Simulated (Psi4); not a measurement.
**MP2/def2-TZVPD (density fitting, core potential, density fitting for correlation, sweep point 4) run of CsI (SMILES [I][Cs])**

What is the vertical ionisation energy of CsI at MP2/def2-TZVPD (density fitting, core potential, density fitting for correlation, sweep point 4)? 

The results are computed with Psi4 1.11.

**1. Starting point**

The species is CsI (2 atoms), meant as a singlet with charge 0. As SMILES, `[I][Cs]`. Geometry: the measured bond length.

Bond lengths: I1–Cs2 3.315 Å.

**2. A single-point energy at MP2/def2-TZVPD (density fitting, core potential, density fitting for correlation, sweep point 4)**

csi.dat

```
memory 1.6 GB

molecule system {
  0 1
  I      0.00000000     0.00000000     0.00000000
  Cs     0.00000000     0.00000000     6.26480493
  units au
  symmetry c1
}

set globals {
  basis           def2-TZVPD
  puream          true
  scf_type        df
  num_frozen_docc 4
}

energy("mp2")
print_variables()
```

Command:

```sh
$ psi4 -i csi.dat -o csi.out -n 1
```

csi.out:

```text
[...]
    !!!  WARNING: ECP capability is in beta. Please check occupations closely.  !!!
[...]
  Running in c1 symmetry.
[...]
  Nuclear repulsion =   35.914925127604889
[...]
  Multiplicity = 1
[...]
  Nalpha       = 17
  Nbeta        = 17
[...]
    Number of basis functions: 91
[...]
   @DF-RHF iter   1:  -316.24097463143994   -2.82082e+00   9.36605e-03 ADIIS/DIIS
[...]
   @DF-RHF iter  11:  -316.61433759140908   -6.76437e-12   7.05990e-09 DIIS
[...]
    Orbital Energies [Eh]
    ---------------------
    Doubly Occupied:
       1A     -7.618311     2A     -5.466658     3A     -5.466465
       4A     -5.466465     5A     -2.160821     6A     -2.160588
       7A     -2.160588     8A     -2.160372     9A     -2.160372
      10A     -1.321429    11A     -0.775536    12A     -0.687630
      13A     -0.687630    14A     -0.676705    15A     -0.288533
      16A     -0.281613    17A     -0.281613
[...]
  @DF-RHF Final Energy:  -316.61433759140908
   => Energetics <=
    Nuclear Repulsion Energy =             35.9149251276048886
    One-Electron Energy =                -625.4158686839914481
    Two-Electron Energy =                 272.8866059649774911
    Total Energy =                       -316.6143375914090825
[...]
 Multipole Moments:
 ------------------------------------------------------------------------------------
     Multipole            Electronic (a.u.)      Nuclear  (a.u.)        Total (a.u.)
 ------------------------------------------------------------------------------------
 L = 1.  Multiply by 2.5417464519 to convert [e a0] to [Debye]
 Dipole X            :          0.0000003            0.0000000            0.0000003
 Dipole Y            :          0.0000001            0.0000000            0.0000001
 Dipole Z            :         57.3895519          -52.5783704            4.8111814
 Magnitude           :                                                    4.8111814
[...]
```

Wall time 4.8 s (1 thread of AMD EPYC 7R43 (Zen 3), shared host); peak memory 0.2 GiB.

**3. The doublet cation at the same level**

calc.dat

```
memory 1600 mb

molecule geom {
  1 2
  I      0.00000000     0.00000000     0.00000000
  Cs     0.00000000     0.00000000     6.26480493
  units au
  symmetry c1
}

set {
  basis def2-TZVPD
  reference uhf
  puream true
  scf_type df
  num_frozen_docc 4
  maxiter 150
}

result = energy("mp2")
```

Command:

```sh
$ psi4 -n 1 calc.dat calc.out
```

calc.out:

```text
[...]
    !!!  WARNING: ECP capability is in beta. Please check occupations closely.  !!!
[...]
  Running in c1 symmetry.
[...]
  Nuclear repulsion =   35.914925127604889
[...]
  Multiplicity = 2
[...]
  Nalpha       = 17
  Nbeta        = 16
[...]
    Number of basis functions: 91
[...]
   @DF-UHF iter   1:  -316.19280175208849   -2.77265e+00   7.13149e-03 DIIS/ADIIS
[...]
   @DF-UHF iter  23:  -316.37477294808451   -2.78533e-12   5.20640e-09 DIIS
[...]
   @S^2 Observed:                7.597747025E-01
[...]
    Orbital Energies [Eh]
    ---------------------
    Alpha Occupied:
       1A     -7.917514     2A     -5.779996     3A     -5.758084
       4A     -5.757698     5A     -2.470448     6A     -2.464701
       7A     -2.464227     8A     -2.446882     9A     -2.446771
      10A     -1.478960    11A     -1.083768    12A     -0.845650
      13A     -0.842850    14A     -0.841861    15A     -0.613716
      16A     -0.556872    17A     -0.553899
    Alpha Virtual:
      18A     -0.114228    19A     -0.079045    20A     -0.077129
      21A     -0.075577    22A     -0.060544    23A     -0.060402
      24A     -0.053422    25A     -0.049794    26A     -0.048315
[...]
  @DF-UHF Final Energy:  -316.37477294808451
   => Energetics <=
    Nuclear Repulsion Energy =             35.9149251276048886
    One-Electron Energy =                -616.7308639605017788
    Two-Electron Energy =                 264.4411658848123921
    Total Energy =                       -316.3747729480845123
  UHF NO Occupations:
  HONO-2 :   15  A 1.9994526
  HONO-1 :   16  A 1.9962366
[...]
 Multipole Moments:
 ------------------------------------------------------------------------------------
     Multipole            Electronic (a.u.)      Nuclear  (a.u.)        Total (a.u.)
 ------------------------------------------------------------------------------------
 L = 1.  Multiply by 2.5417464519 to convert [e a0] to [Debye]
 Dipole X            :         -0.0000001            0.0000000           -0.0000001
 Dipole Y            :         -0.0000000            0.0000000           -0.0000000
 Dipole Z            :         54.9130714          -52.5783704            2.3347010
 Magnitude           :                                                    2.3347010
[...]
```

It took 6.3 s on 1 thread of AMD EPYC 7R43 (Zen 3), shared host; peak memory 0.21 GiB.

**4. Outcome**

At MP2/def2-TZVPD (density fitting, core potential, density fitting for correlation, sweep point 4), 4 core orbitals frozen:

```
                                                                  quantity          value
                                                 singlet CsI: total energy  -317.21914 Eh
                          singlet CsI: HOMO energy (Hartree–Fock orbitals)       -7.66 eV
                          singlet CsI: LUMO energy (Hartree–Fock orbitals)       -0.30 eV
                        singlet CsI: HOMO–LUMO gap (Hartree–Fock orbitals)        7.36 eV
                  singlet CsI: correlation energy (4 core orbitals frozen)     -604.8 mEh
                                              doublet cation: total energy  -316.94407 Eh
doublet cation: HOMO energy (Hartree–Fock orbitals) (highest over α and β)      -14.59 eV
 doublet cation: LUMO energy (Hartree–Fock orbitals) (lowest over α and β)       -5.58 eV
               doublet cation: correlation energy (4 core orbitals frozen)     -569.3 mEh
                         doublet cation: ⟨S²⟩ of the reference determinant          0.760
                        vertical ionisation energy (to the doublet cation)       7.485 eV
```

What this shows: The vertical ionisation energy comes to 7.48 eV (722 kJ/mol).
